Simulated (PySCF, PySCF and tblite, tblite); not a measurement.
# C6H5FN2OSi: telling isomers apart by computed NMR, part 3 of 4

PySCF and tblite. Atoms count from 0. Earlier steps stand in the parts before.

### 11 GFN2-xTB relaxation, isomer D, conformer 1

The job: settings as JSON, then the geometry in Å.

```
{"job": {"xc": "GFN2-xTB", "basis": "xTB", "kind": "relax"}, "charge": 0, "multiplicity": 1}
N     -3.440700    -2.324800    -0.265400
C     -2.622600    -1.512900    -0.191800
C     -1.551000    -0.562600    -0.078900
C     -0.227000    -0.964200    -0.091400
C      0.819100    -0.026500     0.023200
Si     2.595100    -0.515000     0.017100
N      0.512100     1.337000     0.110700
O      1.409400     2.235400     0.209700
C     -0.814700     1.718100     0.114200
C     -1.848600     0.792400     0.020900
F     -3.115300     1.224800     0.018500
H      0.001200    -2.039200    -0.158700
H      2.649500    -1.995500    -0.084500
H      3.270800    -0.174100     1.299300
H      3.321700     0.027400    -1.159300
H     -0.966600     2.788600     0.205000
```

Standard output:

```text
step      E/eV     max force
  0    -861.65511    2.211
  1    -861.79250    2.716
  2    -861.77360    4.185
  3    -861.87107    0.521
  4    -861.88765    0.409
  5    -861.90348    0.534
  6    -861.91212    0.251
  7    -861.91980    0.300
  8    -861.92918    0.423
  9    -861.93694    0.387
 10    -861.94343    0.288
 11    -861.95033    0.258
 12    -861.95917    0.326
 13    -861.96738    0.343
 14    -861.97245    0.203
 15    -861.97541    0.169
 16    -861.97860    0.192
 17    -861.98354    0.307
 18    -861.98965    0.345
 19    -861.99474    0.230
 20    -861.99801    0.155
 21    -862.00046    0.162
 22    -862.00300    0.165
 23    -862.00574    0.155
 24    -862.00826    0.113
 25    -862.01020    0.109
 26    -862.01157    0.116
 27    -862.01246    0.074
 28    -862.01308    0.073
 29    -862.01360    0.086
 30    -862.01403    0.071
 31    -862.01433    0.045
 32    -862.01458    0.049
 33    -862.01484    0.071
 34    -862.01514    0.077
 35    -862.01541    0.054
 36    -862.01564    0.033
 37    -862.01564    0.033
 38    -862.01575    0.029
 39    -862.01604    0.082
 40    -862.01598    0.196
 41    -862.01614    0.027
 42    -862.01619    0.027
 43    -862.01631    0.061
 44    -862.01636    0.044
 45    -862.01641    0.020
 46    -862.01646    0.039
 47    -862.01652    0.044
 48    -862.01657    0.029
 49    -862.01663    0.020
 50    -862.01668    0.031
 51    -862.01672    0.033
 52    -862.01674    0.015
 53    -862.01675    0.011
 54    -862.01676    0.021
 55    -862.01678    0.026
 56    -862.01679    0.018
 57    -862.01679    0.006
 58    -862.01680    0.006
 59    -862.01680    0.011
 60    -862.01680    0.011
 61    -862.01681    0.005
 62    -862.01681    0.004
 63    -862.01681    0.008
 64    -862.01681    0.009
 65    -862.01682    0.006
 66    -862.01682    0.004
 67    -862.01682    0.005
 68    -862.01682    0.006
 69    -862.01682    0.004
```

The energy fell by 0.362 eV, and the atoms moved 0.18 Å (root mean square).

### 12 Shieldings, isomer D, conformer 1: PBE0/6-31G*

The job: settings as JSON, then the geometry in Å.

```
{"job": {"xc": "PBE0", "basis": "6-31G*", "kind": "nmr", "pop": false}, "charge": 0, "multiplicity": 1}
N     -3.557474    -2.235846    -0.264193
C     -2.691905    -1.489773    -0.183867
C     -1.609008    -0.589702    -0.086180
C     -0.283057    -1.044905    -0.090245
C      0.763524    -0.166280     0.004671
Si     2.651113    -0.394167     0.031722
N      0.525219     1.161649     0.104030
O      1.535591     1.908388     0.187166
C     -0.728220     1.650832     0.112796
C     -1.799943     0.791077     0.018939
F     -3.032554     1.307164     0.030261
H     -0.082684    -2.101671    -0.169134
H      2.829617    -1.848429    -0.078553
H      3.131281     0.073168     1.322263
H      3.189654     0.267526    -1.145833
H     -0.848751     2.719912     0.194746
```

Standard output:

```text
coarse grid: 15536 points
cycle   1  E = -804.7753717022  dE =  2.322e+00  |g| = 1.013e+00  |ddm| = 4.718e+00
cycle   2  E = -803.6030555703  dE =  1.172e+00  |g| = 2.492e+00  |ddm| = 3.447e+00
cycle   3  E = -804.9394150535  dE = -1.336e+00  |g| = 4.292e-01  |ddm| = 2.878e+00
cycle   4  E = -804.9802301884  dE = -4.082e-02  |g| = 1.727e-01  |ddm| = 6.494e-01
cycle   5  E = -804.9868588689  dE = -6.629e-03  |g| = 5.345e-02  |ddm| = 2.058e-01
cycle   6  E = -804.9874677289  dE = -6.089e-04  |g| = 1.841e-02  |ddm| = 6.448e-02
cycle   7  E = -804.9875381806  dE = -7.045e-05  |g| = 7.170e-03  |ddm| = 2.149e-02
cycle   8  E = -804.9875490416  dE = -1.086e-05  |g| = 2.458e-03  |ddm| = 7.813e-03
cycle   9  E = -804.9875503503  dE = -1.309e-06  |g| = 6.095e-04  |ddm| = 2.620e-03
final grid: 150832 points
cycle  10  E = -804.8987024916  dE = -1.809e-05  |g| = 1.123e-02  |ddm| = 3.577e-02
cycle  11  E = -804.8985970616  dE =  1.054e-04  |g| = 2.496e-02  |ddm| = 3.363e-02
cycle  12  E = -804.8987278149  dE = -1.308e-04  |g| = 3.042e-03  |ddm| = 2.587e-02
cycle  13  E = -804.8987298463  dE = -2.031e-06  |g| = 6.915e-04  |ddm| = 3.632e-03
cycle  14  E = -804.8987299440  dE = -9.764e-08  |g| = 2.753e-04  |ddm| = 8.505e-04
cycle  15  E = -804.8987299604  dE = -1.638e-08  |g| = 1.014e-04  |ddm| = 3.097e-04
cycle  16  E = -804.8987299622  dE = -1.887e-09  |g| = 3.397e-05  |ddm| = 1.212e-04
cycle  17  E = -804.8987299625  dE = -2.692e-10  |g| = 1.162e-05  |ddm| = 4.216e-05
converged SCF energy = -804.8987299625

GIAO shielding tensors (ppm)
atom      isotropic    diamagn.    paramagn.     s11        s22        s33       span
  0 N      -25.361     342.727    -368.088   -171.264   -134.792    229.973    401.237
  1 C       92.658     256.972    -164.315     -9.655     -3.434    291.062    300.717
  2 C      102.510     260.018    -157.508     36.474     93.496    177.559    141.086
  3 C       64.518     261.515    -196.997    -36.204     54.411    175.346    211.550
  4 C       55.663     252.178    -196.515      6.817     21.796    138.376    131.560
  5 Si     474.239     883.848    -409.609    464.506    465.980    492.232     27.726
  6 N      -40.702     320.340    -361.042   -163.464   -118.516    159.874    323.338
  7 O     -133.788     399.054    -532.842   -415.241   -123.991    137.869    553.109
  8 C       75.313     256.915    -181.603     21.906     62.279    141.754    119.848
  9 C       35.045     249.098    -214.054    -40.256     38.479    106.911    147.167
 10 F      299.372     466.734    -167.361    223.788    280.058    394.270    170.482
 11 H       24.817      31.171      -6.354     21.322     23.286     29.843      8.522
 12 H       28.047      30.010      -1.963     24.100     27.323     32.717      8.618
 13 H       27.694      29.768      -2.074     24.197     26.161     32.724      8.528
 14 H       27.694      29.767      -2.073     24.199     26.158     32.725      8.526
 15 H       24.541      28.221      -3.680     20.999     25.026     27.599      6.600
```

Run time: 48 s. Hardware: 1 thread of Intel Xeon at 2.70GHz, shared host.

Key values: HOMO -7.20 eV, LUMO -2.35 eV; dipole 1.83 D.

### 13 The ensemble, isomer D: properties at PBE0/6-31G*

The job: settings as JSON, then the geometry in Å.

```
{"job": {"study": "conf", "smiles": "N#Cc1cc([SiH3])[n+]([O-])cc1F", "search": {"seed": 3752, "n_embed": 45, "ff_keep": 10, "window": 2.5, "nmax": 5, "temps": [250, 298.15, 350], "t_ref": 298.15, "order": 0.0005}, "level": {"nmr": {"xc": "PBE0", "basis": "6-31G*"}}, "kind": "conf"}, "charge": 0, "multiplicity": 1}
N     -3.557474    -2.235846    -0.264193
C     -2.691905    -1.489773    -0.183867
C     -1.609008    -0.589702    -0.086180
C     -0.283057    -1.044905    -0.090245
C      0.763524    -0.166280     0.004671
Si     2.651113    -0.394167     0.031722
N      0.525219     1.161649     0.104030
O      1.535591     1.908388     0.187166
C     -0.728220     1.650832     0.112796
C     -1.799943     0.791077     0.018939
F     -3.032554     1.307164     0.030261
H     -0.082684    -2.101671    -0.169134
H      2.829617    -1.848429    -0.078553
H      3.131281     0.073168     1.322263
H      3.189654     0.267526    -1.145833
H     -0.848751     2.719912     0.194746
```

Standard output:

```text
conformer  sym    E(xTB)   E(DFT)   G(298.15 K)  weight  dipole/D
    1     Cs      0.000    0.000    0.000   1.0000    1.832

mean shielding (ppm) by class
class atoms           250 K   298.15 K      350 K
  0 N  0            -25.361    -25.361    -25.361
  1 C  1             92.658     92.658     92.658
  2 C  2             102.51     102.51     102.51
  3 C  3             64.517     64.517     64.517
  4 C  4             55.663     55.663     55.663
  5 Si 5             474.24     474.24     474.24
  6 N  6            -40.702    -40.702    -40.702
  7 O  7           -133.788   -133.788   -133.788
  8 C  8             75.313     75.313     75.313
  9 C  9             35.045     35.045     35.045
 10 F  10           299.372    299.372    299.372
 11 H  11            24.817     24.817     24.817
 12 H  12,13,14      27.811     27.811     27.811
 13 H  15            24.541     24.541     24.541
```

The search (ETKDG, MMFF94s, GFN2-xTB) embedded 45 structures, kept 1 distinct ones after the force field and 1 after xTB; 1 was carried on (window 2.5 kcal/mol at the search's own energies). Energies: PBE0/6-31G* with D3(BJ).

Conformer by conformer (298 K):

| no. | group | mirror pair | ΔE xTB | ΔE DFT | ΔG | weight (%) | μ (D) | A, B, C (GHz) |
| --- | --- | --- | --- | --- | --- | --- | --- | --- |
| 1 | Cs | no | 0.00 | 0.00 | 0.00 | 100.0 | 1.83 | 1.88, 0.64, 0.48 |

Energies in kcal/mol. ΔG holds xTB vibrations and rotation, symmetry numbers and mirror pairs.

Shifts against references run at the same level ($^{15}$N NH3 261.4, $^{17}$O H2O 326.0, $^{13}$C TMS 196.4, $^{1}$H TMS 32.41, $^{29}$Si TMS 415.5, $^{19}$F CFCl3 192.5 ppm of shielding), by class of atoms, at 298 K:

| atoms | environment | average |
| --- | --- | --- |
| C9 | aromatic carbon bearing fluorine | 161.3 |
| C4 | substituted aromatic carbon next to a ring nitrogen | 140.7 |
| C3 | aromatic CH | 131.9 |
| C8 | aromatic CH next to a ring nitrogen | 121.1 |
| C1 | nitrile carbon | 103.7 |
| C2 | substituted aromatic carbon | 93.9 |
| H15 | hydrogen on an aromatic CH next to a ring nitrogen | 7.87 |
| H11 | hydrogen on an aromatic CH | 7.59 |
| H12, H13, H14 | hydrogen on a silicon bonded to C | 4.60 |
| N6 | cationic ring nitrogen | 302.1 |
| N0 | nitrile nitrogen | 286.8 |
| Si5 | silicon bonded to C, 3 H | -58.8 |
| O7 | oxygen bonded to N | 459.7 |
| F10 | aryl fluorine | -106.8 |

Effective distances for nuclear Overhauser effects, ⟨r⁻⁶⟩^(−1/6) over all pairs of two classes (Å): H11···H12 3.39.

### 14 GFN2-xTB relaxation, isomer E, conformer 1

The job: settings as JSON, then the geometry in Å.

```
{"job": {"xc": "GFN2-xTB", "basis": "xTB", "kind": "relax"}, "charge": 0, "multiplicity": 1}
N      4.392000    -0.236400    -0.013900
C      3.249500    -0.165100    -0.022900
C      1.837300    -0.112600    -0.041700
C      1.064900    -1.251000    -0.272400
F      1.693400    -2.414800    -0.476900
C     -0.311200    -1.196300    -0.293500
C     -0.927100     0.038000    -0.079300
Si    -2.821200     0.211600    -0.063900
C     -0.130100     1.136200     0.145800
N      1.225100     1.093600     0.171800
O      1.892800     2.125200     0.382500
H     -0.882600    -2.090800    -0.475100
H     -3.147500     1.506600    -0.702200
H     -3.245300     0.173400     1.356400
H     -3.359500    -0.937400    -0.826100
H     -0.538100     2.120300     0.318700
```

Standard output:

```text
step      E/eV     max force
  0    -861.61366    0.367
  1    -861.61899    0.262
  2    -861.62381    0.154
  3    -861.62414    0.112
  4    -861.62453    0.097
  5    -861.62447    0.193
  6    -861.62463    0.024
  7    -861.62465    0.013
  8    -861.62467    0.016
  9    -861.62468    0.009
 10    -861.62469    0.006
 11    -861.62470    0.007
 12    -861.62470    0.005
 13    -861.62470    0.006
 14    -861.62471    0.006
 15    -861.62471    0.004
 16    -861.62471    0.003
```

Hardware: 1 thread of Intel Xeon at 2.70GHz, shared host.

The energy fell by 0.011 eV, and the atoms moved 0.01 Å (root mean square).

### 15 Shieldings, isomer E, conformer 1: PBE0/6-31G*

The job: settings as JSON, then the geometry in Å.

```
{"job": {"xc": "PBE0", "basis": "6-31G*", "kind": "nmr", "pop": false}, "charge": 0, "multiplicity": 1}
N      4.391902    -0.238248    -0.013259
C      3.249492    -0.164973    -0.022531
C      1.837327    -0.111991    -0.041881
C      1.064966    -1.250630    -0.272304
F      1.693443    -2.414511    -0.476511
C     -0.311152    -1.195927    -0.293594
C     -0.927041     0.038198    -0.078720
Si    -2.821019     0.210927    -0.064022
C     -0.130102     1.136395     0.145995
N      1.225154     1.094241     0.171074
O      1.892830     2.125898     0.381127
H     -0.883157    -2.090096    -0.474733
H     -3.148458     1.488169    -0.691681
H     -3.244098     0.173009     1.335092
H     -3.359379    -0.920327    -0.815957
H     -0.538364     2.120349     0.318946
```

Standard output:

```text
coarse grid: 15536 points
cycle   1  E = -804.7361899325  dE =  2.302e+00  |g| = 1.076e+00  |ddm| = 4.724e+00
cycle   2  E = -803.3793647081  dE =  1.357e+00  |g| = 2.720e+00  |ddm| = 3.763e+00
cycle   3  E = -804.9417960940  dE = -1.562e+00  |g| = 3.682e-01  |ddm| = 3.094e+00
cycle   4  E = -804.9618210575  dE = -2.002e-02  |g| = 2.417e-01  |ddm| = 6.405e-01
cycle   5  E = -804.9748335415  dE = -1.301e-02  |g| = 8.076e-02  |ddm| = 2.998e-01
cycle   6  E = -804.9762385971  dE = -1.405e-03  |g| = 2.497e-02  |ddm| = 9.036e-02
cycle   7  E = -804.9763541091  dE = -1.155e-04  |g| = 8.893e-03  |ddm| = 2.534e-02
cycle   8  E = -804.9763731606  dE = -1.905e-05  |g| = 2.668e-03  |ddm| = 9.960e-03
cycle   9  E = -804.9763746749  dE = -1.514e-06  |g| = 5.938e-04  |ddm| = 2.969e-03
final grid: 150832 points
cycle  10  E = -804.8886513576  dE = -1.427e-05  |g| = 1.235e-02  |ddm| = 3.307e-02
cycle  11  E = -804.8885214992  dE =  1.299e-04  |g| = 2.763e-02  |ddm| = 3.717e-02
cycle  12  E = -804.8886822780  dE = -1.608e-04  |g| = 3.100e-03  |ddm| = 2.843e-02
cycle  13  E = -804.8886844306  dE = -2.153e-06  |g| = 6.018e-04  |ddm| = 3.785e-03
cycle  14  E = -804.8886845091  dE = -7.847e-08  |g| = 1.644e-04  |ddm| = 7.439e-04
cycle  15  E = -804.8886845143  dE = -5.200e-09  |g| = 8.824e-05  |ddm| = 2.215e-04
cycle  16  E = -804.8886845159  dE = -1.626e-09  |g| = 2.217e-05  |ddm| = 9.460e-05
cycle  17  E = -804.8886845160  dE = -5.957e-11  |g| = 1.529e-05  |ddm| = 3.012e-05
converged SCF energy = -804.8886845160

GIAO shielding tensors (ppm)
atom      isotropic    diamagn.    paramagn.     s11        s22        s33       span
  0 N      -37.456     342.566    -380.022   -192.168   -140.872    220.670    412.838
  1 C       96.377     256.052    -159.674     -1.143      0.514    289.761    290.904
  2 C       81.920     255.693    -173.773     24.840     85.203    135.717    110.877
  3 C       36.346     248.775    -212.429    -39.950     42.642    106.347    146.297
  4 F      297.357     467.459    -170.102    226.475    282.143    383.453    156.978
  5 C       86.046     261.624    -175.578     12.124     69.889    176.124    164.000
  6 C       68.737     255.911    -187.174    -17.973     27.851    196.333    214.306
  7 Si     447.901     883.625    -435.724    403.186    458.883    481.634     78.448
  8 C       61.421     256.967    -195.546     -7.903     59.154    133.011    140.914
  9 N      -39.749     316.863    -356.612   -139.118   -127.186    147.055    286.173
 10 O     -136.277     397.891    -534.168   -486.045   -133.422    210.636    696.681
 11 H       25.838      30.902      -5.064     22.397     25.372     29.746      7.348
 12 H       27.676      29.172      -1.495     23.957     26.664     32.408      8.451
 13 H       27.598      29.093      -1.495     24.695     25.635     32.465      7.770
 14 H       27.769      29.175      -1.406     24.076     27.027     32.202      8.126
 15 H       24.537      30.889      -6.352     20.408     24.336     28.866      8.458
```

Wall time 48 s (1 thread of Intel Xeon at 2.70GHz, shared host).

This run: HOMO -7.01 eV, LUMO -2.29 eV; dipole 6.92 D.

(Continued in part 4 of 4.)
